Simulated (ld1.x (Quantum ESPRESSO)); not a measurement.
# Bi: generating and testing a PAW potential

Do these settings give a usable potential? It is generated, then checked for transferability, scattering, ghosts and hardness.

The numbers are computed with ld1.x (Quantum ESPRESSO) 7.5 (LDA (PW92), scalar-relativistic, spin-unpolarised reference atom).

### Step 1. Settings

Typed settings, in words:

```
element                 : bismuth (Bi, Z = 83)
type                    : PAW
frozen core             : [Kr] 4d10 4f14
valence charge          : 23
reference configuration : 5s2 5p6 5d10 6s2 6p3
partial waves           : 5s (bound): rcut 1.05, rcutus 1.15 bohr; 6s (bound): rcut 1.05, rcutus 1.15 bohr; 5p (bound): rcut 1.25, rcutus 1.45 bohr; 6p (bound): rcut 1.25, rcutus 1.45 bohr; 5d (bound): rcut 1.00, rcutus 1.20 bohr; 5d channel at -1.55 Ry: rcut 1.00, rcutus 1.20 bohr
local potential         : all-electron potential smoothed inside 0.85 bohr (lloc = -1)
core correction         : Bessel-smoothed model core inside 0.85 bohr
augmentation charge     : PSQ, inside the norm-conserving radii
```

An earlier all-electron run gives the scale for the radii.

All-electron outer shells of the reference configuration (LDA (PW92), scalar-relativistic, ld1.x):

```tsv
shell	level (eV)	outermost node (bohr)	outermost maximum (bohr)
4d	-429.90	0.19	0.38
5s	-158.03	0.44	0.77
4f	-152.95	–	0.34
5p	-95.96	0.48	0.86
5d	-27.19	0.51	1.03
6s	-14.76	0.98	1.86
6p	-4.77	1.14	2.44
```

### Step 2. The generation run

The input, Bi.in:

```
 &input
   title='Bi', zed=83., rel=1, dft='PW', iswitch=3,
   config='[Xe] 4f14 5d10 6s2 6p3',
   nld=3, rlderiv=1.60, eminld=-14.0, emaxld=5.0, deld=0.04
 /
 &inputp
   pseudotype=3, lpaw=.true., tm=.true., lloc=-1, rcloc=0.85,
   nlcc=.true., new_core_ps=.true., rcore=0.85,
   which_augfun='PSQ', rmatch_augfun_nc=.true.,
   file_pseudopw='Bi.UPF', file_wfcaegen='ae.wfc', file_wfcncgen='nc.wfc', file_beta='beta', file_chi='chi', file_wfcusgen='us.wfc'
 /
6
5S  1  0   2.00   0.00  1.05  1.15  0.0
6S  2  0   2.00   0.00  1.05  1.15  0.0
5P  2  1   6.00   0.00  1.25  1.45  0.0
6P  3  1   3.00   0.00  1.25  1.45  0.0
5D  3  2  10.00   0.00  1.00  1.20  0.0
5D  3  2   0.00  -1.55  1.00  1.20  0.0
 &test
   configts(1)='5s2 5p6 5d10 6s2 6p3'
 /
```

Launch:

```
$ ld1.x < Bi.in > Bi.out
```

The output, Bi.out (without the banner and most projector matrices):

```text
     Program LD1 v.7.5
     --------------------------- All-electron run ----------------------------

     Bi
     scalar relativistic calculation

     atomic number is 83.00
     dft =PW   lsd =0 sic =0 latt =0  beta=0.20 tr2=1.0E-14
     Exchange-correlation= PW
                           (   1   4   0   0   0   0   0)
     mesh =1283 r(mesh) = 100.09897 a.u. xmin = -7.00 dx = 0.01250
     1 Ry =  13.60569312 eV, c = 137.03599908

     n l     nl                  e(Ry)          e(Ha)          e(eV)
     1 0     1S 1( 2.00)     -6660.3034     -3330.1517    -90618.0436
     2 0     2S 1( 2.00)     -1196.7629      -598.3814    -16282.7882
     2 1     2P 1( 6.00)     -1023.9119      -511.9559    -13931.0308
     3 0     3S 1( 2.00)      -288.8577      -144.4288     -3930.1086
     3 1     3P 1( 6.00)      -239.4942      -119.7471     -3258.4842
     4 0     4S 1( 2.00)       -66.2431       -33.1215      -901.2833
     4 1     4P 1( 6.00)       -50.0690       -25.0345      -681.2237
     3 2     3D 1(10.00)      -189.8965       -94.9483     -2583.6737
     5 0     5S 1( 2.00)       -11.6149        -5.8074      -158.0282
     5 1     5P 1( 6.00)        -7.0529        -3.5265       -95.9602
     4 2     4D 1(10.00)       -31.5967       -15.7984      -429.8955
     4 3     4F 1(14.00)       -11.2413        -5.6207      -152.9463
     5 2     5D 1(10.00)        -1.9983        -0.9992       -27.1885
     6 0     6S 1( 2.00)        -1.0847        -0.5424       -14.7583
     6 1     6P 1( 3.00)        -0.3505        -0.1752        -4.7686

     final scf error:  6.4E-15 reached in  34 iterations

     Etot =  -43038.617662 Ry,  -21519.308831 Ha, -585570.224342 eV

     Ekin =   48824.710456 Ry,   24412.355228 Ha,  664294.027279 eV
     Encl = -107620.549599 Ry,  -53810.274799 Ha,-1464252.171565 eV
     Eh   =   16523.503185 Ry,    8261.751592 Ha,  224813.713649 eV
     Exc  =    -766.281704 Ry,    -383.140852 Ha,  -10425.793704 eV

     normalization and overlap integrals

     s(1S/1S) =  1.000000  <r> =   0.0158  <r2> =    0.0003  r(max) =   0.0096
     s(2S/2S) =  1.000000  <r> =   0.0665  <r2> =    0.0052  r(max) =   0.0561
     s(2P/2P) =  1.000000  <r> =   0.0606  <r2> =    0.0045  r(max) =   0.0471
     s(3S/3S) =  1.000000  <r> =   0.1717  <r2> =    0.0337  r(max) =   0.1582
     s(3P/3P) =  1.000000  <r> =   0.1738  <r2> =    0.0350  r(max) =   0.1582
     s(4S/4S) =  1.000000  <r> =   0.3773  <r2> =    0.1606  r(max) =   0.3565
     s(4P/4P) =  1.000000  <r> =   0.4029  <r2> =    0.1844  r(max) =   0.3748
     s(3D/3D) =  1.000000  <r> =   0.1575  <r2> =    0.0290  r(max) =   0.1295
     s(5S/5S) =  1.000000  <r> =   0.8299  <r2> =    0.7716  r(max) =   0.7739
     s(5P/5P) =  1.000000  <r> =   0.9475  <r2> =    1.0123  r(max) =   0.8553
     s(4D/4D) =  1.000000  <r> =   0.4227  <r2> =    0.2062  r(max) =   0.3795
     s(4F/4F) =  1.000000  <r> =   0.4411  <r2> =    0.2322  r(max) =   0.3434
     s(5D/5D) =  1.000000  <r> =   1.2359  <r2> =    1.7705  r(max) =   1.0316
     s(6S/6S) =  1.000000  <r> =   2.1659  <r2> =    5.3143  r(max) =   1.8564
     s(6P/6P) =  1.000000  <r> =   3.0421  <r2> =   10.7283  r(max) =   2.4441

     ------------------------ End of All-electron run ------------------------

     --------------------- Generating PAW atomic setup --------------------

      Generating local potential from pseudized AE potential:
      Matching radius rcloc =   0.8500

      Local pseudo, rcloc= 0.845 Estimated cut-off energy=    34.76 Ry

      Computing core charge for nlcc:

       r > 0.86 : true rho core
      Core charge pseudized with two Bessel functions
      Integrated core pseudo-charge :  15.92
      Wfc-us  5S rcutus= 1.140  Estimated cut-off energy=    41.10 Ry
      Wfc-us  6S rcutus= 1.140  Estimated cut-off energy=    77.45 Ry
      Wfc-us  5P rcutus= 1.464  Estimated cut-off energy=    40.22 Ry
      Wfc-us  6P rcutus= 1.464  Estimated cut-off energy=    73.89 Ry
      Wfc-us  5D rcutus= 1.199  Estimated cut-off energy=    79.10 Ry
      Wfc-us  5D rcutus= 1.199  Estimated cut-off energy=    80.05 Ry

     Required augmentation: PSQ   radius:    1.450000

     Q pseudized with Bessel functions
     Expected ecutrho=     569.5416 due to l1=  1   l2=  2

     Estimated PAW energy =-1150.719535 Ryd

     The PAW screened D coefficients
    65.19233    23.55156     0.00000     0.00000     0.00000     0.00000
    23.55156     8.72140     0.00000     0.00000     0.00000     0.00000
     0.00000     0.00000     9.89623     7.57479     0.00000     0.00000
     0.00000     0.00000     7.57479     4.50015     0.00000     0.00000
     0.00000     0.00000     0.00000     0.00000     3.65912     2.55683
     0.00000     0.00000     0.00000     0.00000     2.55683     1.78689

     The PAW descreened D coefficients (US)
     3.50606     0.01817     0.00000     0.00000     0.00000     0.00000
     0.01817     0.38952     0.00000     0.00000     0.00000     0.00000
     0.00000     0.00000     6.01014    -0.39890     0.00000     0.00000
     0.00000     0.00000    -0.39890    -3.48024     0.00000     0.00000
     0.00000     0.00000     0.00000     0.00000     2.91783     2.01109
     0.00000     0.00000     0.00000     0.00000     2.01109     1.38613

     ------------------- End of pseudopotential generation -------------------

     [... the all-electron block is printed once more ...]


     Computing logarithmic derivative in   1.60790
     Computing logarithmic derivative in   1.60790
     Computing the partial wave expansion
     R is outside the sphere for l=    0 j= 0.00
     R is outside the sphere for l=    0 j= 0.00
     R is outside the sphere for l=    1 j= 0.00
     R is outside the sphere for l=    1 j= 0.00
     R is outside the sphere for l=    2 j= 0.00
     R is outside the sphere for l=    2 j= 0.00

     ---------------------- Testing the pseudopotential ----------------------

     Bi
     scalar relativistic calculation

     atomic number is 83.00   valence charge is 23.00
     dft = SLA  PW   NOGX NOGC   lsd =0 sic =0 latt =0  beta=0.20 tr2=1.0E-14
     mesh =1283 r(mesh) = 100.09897 xmin = -7.00 dx = 0.01250

     n l     nl             e AE (Ry)        e PS (Ry)    De AE-PS (Ry)
     1 0     5S   1( 2.00)      -11.61486      -11.61447       -0.00039
     2 1     5P   1( 6.00)       -7.05294       -7.05262       -0.00032
     3 2     5D   1(10.00)       -1.99832       -1.99815       -0.00017
     2 0     6S   1( 2.00)       -1.08471       -1.08463       -0.00009
     3 1     6P   1( 3.00)       -0.35049       -0.35044       -0.00005

     eps = 4.3E-15  iter = 11

     Etot =  -43038.617662 Ry,  -21519.308831 Ha, -585570.224342 eV
     Etotps = -1150.719796 Ry,    -575.359898 Ha,  -15656.340420 eV

     Ekin =     692.831669 Ry,     346.415834 Ha,    9426.455071 eV
     Encl =   -1431.147974 Ry,    -715.573987 Ha,  -19471.760152 eV
     Ehrt =     353.877949 Ry,     176.938974 Ha,    4814.754771 eV
     Ecxc =    -766.281439 Ry,    -383.140720 Ha,  -10425.790109 eV
     (Ecc =     -54.142321 Ry,     -27.071161 Ha,    -736.643811 eV)

     ---------------------- End of pseudopotential test ----------------------
```

Run time: 2 s. Hardware: 1 thread of Neoverse-V1, shared host. (Generation and the later configuration tests together.)

All-electron and pseudo partial waves u(r) = r·R(r), from the program's wave files:

```
r (bohr)    6s AE    6s PS
   0.072   0.0123  -0.1510
   0.145  -0.1653  -0.2943
   0.217   0.1093  -0.4172
   0.290   0.2641  -0.5159
   0.362   0.1798  -0.5823
   0.435  -0.0213  -0.6156
   0.507  -0.2163  -0.6142
   0.580  -0.3493  -0.5801
   0.652  -0.4012  -0.5173
   0.725  -0.3820  -0.4289
   0.798  -0.3083  -0.3210
   0.870  -0.2011  -0.2011
   0.942  -0.0757  -0.0735
   1.015   0.0572   0.0583
   1.088   0.1870   0.1871
   1.160   0.3059   0.3059
   1.232   0.4126   0.4126
   1.305   0.5064   0.5064
   1.378   0.5853   0.5853
   1.450   0.6488   0.6488
   1.522   0.6991   0.6991
   1.595   0.7375   0.7375
   1.668   0.7647   0.7647
   1.740   0.7819   0.7819
   1.812   0.7906   0.7906
   1.885   0.7921   0.7921
```

### Step 3. Testing the new file in other configurations

The input, Bi.test.in:

```
 &input
   title='Bi', zed=83., rel=1, dft='PW', iswitch=2,
   config='[Xe] 4f14 5d10 6s2 6p3'
 /
 &test
   file_pseudo='Bi.UPF', nconf=10,
   configts(1)='5s2 5p6 5d10 6s2 6p3',
   configts(2)='5s2 5p6 5d10 6s2 6p2',
   configts(3)='5s2 5p6 5d10 6s2 6p1',
   configts(4)='5s2 5p6 5d10 6s2 6p0',
   configts(5)='5s2 5p6 5d10 6s2 6p3.3',
   configts(6)='5s2 5p6 5d10 6s1 6p3',
   configts(7)='5s2 5p6 5d10 6s1 6p4',
   configts(8)='5s2 5p6 5d9 6s2 6p4',
   configts(9)='5s2 5p6 5d10 6s2 6p3', lsdts(9)=1,
   configts(10)='5s2 5p6 5d10 6s2 6p2', lsdts(10)=1
 /
```

Launch:

```
$ ld1.x < Bi.test.in > Bi.test.out
```

Bi.test.out, the pseudopotential blocks:

```text
     ---------------------- Testing the pseudopotential ----------------------

     Bi
     scalar relativistic calculation

     atomic number is 83.00   valence charge is 23.00
     dft =SLA  PW   NOGX NOGC   lsd =0 sic =0 latt =0  beta=0.20 tr2=1.0E-14
     mesh =1283 r(mesh) = 100.09897 xmin = -7.00 dx = 0.01250

     n l     nl             e AE (Ry)        e PS (Ry)    De AE-PS (Ry)
     1 0     5S   1( 2.00)      -11.61486      -11.61447       -0.00039
     2 1     5P   1( 6.00)       -7.05294       -7.05262       -0.00032
     3 2     5D   1(10.00)       -1.99832       -1.99815       -0.00017
     2 0     6S   1( 2.00)       -1.08471       -1.08463       -0.00009
     3 1     6P   1( 3.00)       -0.35049       -0.35044       -0.00005

     eps = 4.3E-15  iter = 11

     Etot =  -43038.617659 Ry,  -21519.308829 Ha, -585570.224303 eV
     Etotps = -1150.719796 Ry,    -575.359898 Ha,  -15656.340420 eV

     Ekin =     692.831669 Ry,     346.415834 Ha,    9426.455071 eV
     Encl =   -1431.147974 Ry,    -715.573987 Ha,  -19471.760153 eV
     Ehrt =     353.877949 Ry,     176.938974 Ha,    4814.754771 eV
     Ecxc =    -766.281439 Ry,    -383.140720 Ha,  -10425.790109 eV
     (Ecc =     -54.142321 Ry,     -27.071161 Ha,    -736.643811 eV)

     ---------------------- End of pseudopotential test ----------------------

     ---------------------- Testing the pseudopotential ----------------------

     Bi
     scalar relativistic calculation

     atomic number is 83.00   valence charge is 23.00
     dft =SLA  PW   NOGX NOGC   lsd =0 sic =0 latt =0  beta=0.20 tr2=1.0E-14
     mesh =1283 r(mesh) = 100.09897 xmin = -7.00 dx = 0.01250

     n l     nl             e AE (Ry)        e PS (Ry)    De AE-PS (Ry)
     1 0     5S   1( 2.00)      -12.21742      -12.21622       -0.00121
     2 1     5P   1( 6.00)       -7.65525       -7.65395       -0.00129
     3 2     5D   1(10.00)       -2.59758       -2.59651       -0.00107
     2 0     6S   1( 2.00)       -1.65013       -1.64965       -0.00048
     3 1     6P   1( 2.00)       -0.86086       -0.86055       -0.00031

     eps = 2.1E-15  iter = 14

     Etot =  -43038.018809 Ry,  -21519.009405 Ha, -585562.076538 eV
     Etotps = -1150.120846 Ry,    -575.060423 Ha,  -15648.191281 eV
     dEtot_ae =       0.598850 Ry
     dEtot_ps =       0.598951 Ry,   Delta E=      -0.000101 Ry

     Ekin =     691.971309 Ry,     345.985654 Ha,    9414.749279 eV
     Encl =   -1416.833269 Ry,    -708.416634 Ha,  -19276.998662 eV
     Ehrt =     340.545611 Ry,     170.272806 Ha,    4633.359078 eV
     Ecxc =    -765.804497 Ry,    -382.902248 Ha,  -10419.300976 eV
     (Ecc =     -54.142321 Ry,     -27.071161 Ha,    -736.643811 eV)

     ---------------------- End of pseudopotential test ----------------------

     ---------------------- Testing the pseudopotential ----------------------

     Bi
     scalar relativistic calculation

     atomic number is 83.00   valence charge is 23.00
     dft =SLA  PW   NOGX NOGC   lsd =0 sic =0 latt =0  beta=0.20 tr2=1.0E-14
     mesh =1283 r(mesh) = 100.09897 xmin = -7.00 dx = 0.01250

     n l     nl             e AE (Ry)        e PS (Ry)    De AE-PS (Ry)
     1 0     5S   1( 2.00)      -12.91388      -12.91262       -0.00126
     2 1     5P   1( 6.00)       -8.35083       -8.34923       -0.00160
     3 2     5D   1(10.00)       -3.28695       -3.28523       -0.00172
     2 0     6S   1( 2.00)       -2.28721       -2.28637       -0.00085
     3 1     6P   1( 1.00)       -1.43640       -1.43632       -0.00008

     eps = 1.1E-15  iter = 17

     Etot =  -43036.875206 Ry,  -21518.437603 Ha, -585546.517025 eV
     Etotps = -1148.976995 Ry,    -574.488498 Ha,  -15632.628404 eV
     dEtot_ae =       1.742453 Ry
     dEtot_ps =       1.742801 Ry,   Delta E=      -0.000348 Ry

     Ekin =     690.842138 Ry,     345.421069 Ha,    9399.386123 eV
     Encl =   -1400.366941 Ry,    -700.183470 Ha,  -19052.962856 eV
     Ehrt =     325.799965 Ry,     162.899983 Ha,    4432.734344 eV
     Ecxc =    -765.252157 Ry,    -382.626079 Ha,  -10411.786016 eV
     (Ecc =     -54.142321 Ry,     -27.071161 Ha,    -736.643811 eV)

     ---------------------- End of pseudopotential test ----------------------

     ---------------------- Testing the pseudopotential ----------------------

     Bi
     scalar relativistic calculation

     atomic number is 83.00   valence charge is 23.00
     dft =SLA  PW   NOGX NOGC   lsd =0 sic =0 latt =0  beta=0.20 tr2=1.0E-14
     mesh =1283 r(mesh) = 100.09897 xmin = -7.00 dx = 0.01250

     n l     nl             e AE (Ry)        e PS (Ry)    De AE-PS (Ry)
     1 0     5S   1( 2.00)      -13.68374      -13.68627        0.00253
     2 1     5P   1( 6.00)       -9.11902       -9.12084        0.00182
     3 2     5D   1(10.00)       -4.04530       -4.04549        0.00019
     2 0     6S   1( 2.00)       -2.97491       -2.97498        0.00007
     3 1     6P   1( 0.00)       -2.05624       -2.05907        0.00283

     eps = 3.6E-15  iter = 21

     Etot =  -43035.132585 Ry,  -21517.566292 Ha, -585522.807458 eV
     Etotps = -1147.232534 Ry,    -573.616267 Ha,  -15608.893796 eV
     dEtot_ae =       3.485074 Ry
     dEtot_ps =       3.487263 Ry,   Delta E=      -0.002189 Ry

     Ekin =     689.948699 Ry,     344.974349 Ha,    9387.230266 eV
     Encl =   -1382.674724 Ry,    -691.337362 Ha,  -18812.247982 eV
     Ehrt =     310.157790 Ry,     155.078895 Ha,    4219.911705 eV
     Ecxc =    -764.664298 Ry,    -382.332149 Ha,  -10403.787785 eV
     (Ecc =     -54.142321 Ry,     -27.071161 Ha,    -736.643811 eV)

     ---------------------- End of pseudopotential test ----------------------

     ---------------------- Testing the pseudopotential ----------------------

     Bi
     scalar relativistic calculation

     atomic number is 83.00   valence charge is 23.00
     dft =SLA  PW   NOGX NOGC   lsd =0 sic =0 latt =0  beta=0.20 tr2=1.0E-14
     mesh =1283 r(mesh) = 100.09897 xmin = -7.00 dx = 0.01250

     n l     nl             e AE (Ry)        e PS (Ry)    De AE-PS (Ry)
     1 0     5S   1( 2.00)      -11.45802      -11.45783       -0.00019
     2 1     5P   1( 6.00)       -6.89610       -6.89599       -0.00010
     3 2     5D   1(10.00)       -1.84185       -1.84186        0.00001
     2 0     6S   1( 2.00)       -0.93454       -0.93451       -0.00003
     3 1     6P   1( 3.30)       -0.21480       -0.21481        0.00001

     eps = 5.6E-15  iter = 12

     Etot =  -43038.702175 Ry,  -21519.351087 Ha, -585571.374200 eV
     Etotps = -1150.804346 Ry,    -575.402173 Ha,  -15657.490778 eV
     dEtot_ae =      -0.084516 Ry
     dEtot_ps =      -0.084550 Ry,   Delta E=       0.000034 Ry

     Ekin =     692.993667 Ry,     346.496834 Ha,    9428.659173 eV
     Encl =   -1434.852293 Ry,    -717.426147 Ha,  -19522.159980 eV
     Ehrt =     357.456249 Ry,     178.728125 Ha,    4863.440033 eV
     Ecxc =    -766.401969 Ry,    -383.200985 Ha,  -10427.430004 eV
     (Ecc =     -54.142321 Ry,     -27.071161 Ha,    -736.643811 eV)

     ---------------------- End of pseudopotential test ----------------------
```

5 tests gave no usable energy difference (5s2 5p6 5d10 6s1 6p3; 5s2 5p6 5d10 6s1 6p4; 5s2 5p6 5d9 6s2 6p4); the test run stopped with "negative rho".

The tests as a table, with energies relative to 5s2 5p6 5d10 6s2 6p3.

| valence configuration | charge | ΔE all-electron (eV) | error AE − PS (meV) |
| --- | --- | --- | --- |
| 5s2 5p6 5d10 6s2 6p2 | +1 | 8.148 | -1.4 |
| 5s2 5p6 5d10 6s2 6p1 | +2 | 23.707 | -4.7 |
| 5s2 5p6 5d10 6s2 6p0 | +3 | 47.417 | -30 |
| 5s2 5p6 5d10 6s2 6p3.3 | -0.3 | -1.150 | +0.5 |

### Step 4. Does it scatter like the atom?

Taken from the files of the generation run. The phase is arctan(r·u′/u) with u = r·R, unwrapped, with energies in Ry. A pole is an energy at which the radial function vanishes at the test radius. The pseudo phase is shifted by a multiple of π to meet the all-electron one at the reference energy. Levels narrower than the energy grid can be missing from the poles. Left out: p, where the overlap operator is not positive , so their phases aren't trusted. The last column is the largest difference on the grid between −1 and +1 Ry.

```tsv
channel	radius (bohr)	reference (Ry)	poles AE	poles PS	window around the reference with phases within 0.05 rad (Ry)	largest difference near zero (rad)
s	1.61	-1.08	-11.28	-11.28	the whole range	0.000
d	1.61	-2.00	0.13	0.12	the whole range	0.001
```

Phases (rad) along the scan:

```
E (Ry)    d AE    d PS    s AE    s PS
-14.00   1.390   1.390   1.330   1.331
-13.04   1.382   1.382   1.270   1.270
-12.08   1.373   1.373   0.718   0.718
-11.12   1.361   1.361  -1.614  -1.614
-10.16   1.348   1.348  -1.714  -1.714
 -9.20   1.331   1.331  -1.753  -1.753
 -8.24   1.310   1.310  -1.782  -1.782
 -7.28   1.281   1.281  -1.810  -1.810
 -6.32   1.239   1.239  -1.840  -1.840
 -5.36   1.171   1.171  -1.876  -1.876
 -4.40   1.038   1.037  -1.923  -1.923
 -3.44   0.664   0.663  -1.989  -1.988
 -2.48  -0.557  -0.558  -2.088  -2.088
 -1.52  -1.282  -1.282  -2.257  -2.257
 -0.56  -1.494  -1.494  -2.581  -2.581
  0.40  -1.594  -1.594  -3.182  -3.182
  1.36  -1.658  -1.659  -3.822  -3.822
  2.32  -1.710  -1.712  -4.186  -4.186
  3.28  -1.760  -1.764  -4.373  -4.373
  4.24  -1.815  -1.822  -4.481  -4.482
```

### Step 5. Cutoff and ghost test in a Bessel basis

A separate test, outside the generator: the pseudo-atom's Hamiltonian at the reference potential is diagonalised in spherical Bessel functions j_l(qr) that vanish at 20 bohr, with q² up to the cutoff.

No cutoffs are read. The overlap operator is not positive in p (lowest eigenvalue -0.082), so the test is not defined there. Ghost test: ghost state, bound below the all-electron valence or empty levels of the same l: s at -268.3 eV (p not tested).

### Step 6. Results

```
                                                quantity                                                 value
                                                 cutoffs                                        not determined
                                            bound ghosts                                       s at -268.25 eV
                            largest test error (AE − PS)  -30 meV, for 5s2 5p6 5d10 6s2 6p0 (5 tests unsolved)
largest phase difference near zero energy, channels read                                             0.001 rad
         lowest eigenvalue of the overlap (Bessel basis)                                            -0.082 (p)
               density cutoff estimated by the generator                                                570 Ry
```

In words: A bound ghost (s) makes it unfit for use: electrons can fall into a state that the atom doesn't have. The overlap operator is not positive definite in p, so a plane-wave run would break down once the basis is large enough. The worst unpolarised test, 5s2 5p6 5d10 6s2 6p0, is off by 30 meV on 47.4 eV; by total energies transferability rates as fair where solved. That test lies far up in energy; among those under 40 eV, nearer to bonding, the largest error is 4.7 meV. The test run broke off, so later configurations gave nothing; the verdict rests on few tests. No cutoffs are read. Near zero energy the phases of the channels with partial waves that could be evaluated agree within 0.001 rad. Note that the frozen 4f shell (-153 eV) lies hardly deeper, if at all, than the valence 5s shell (-158 eV).
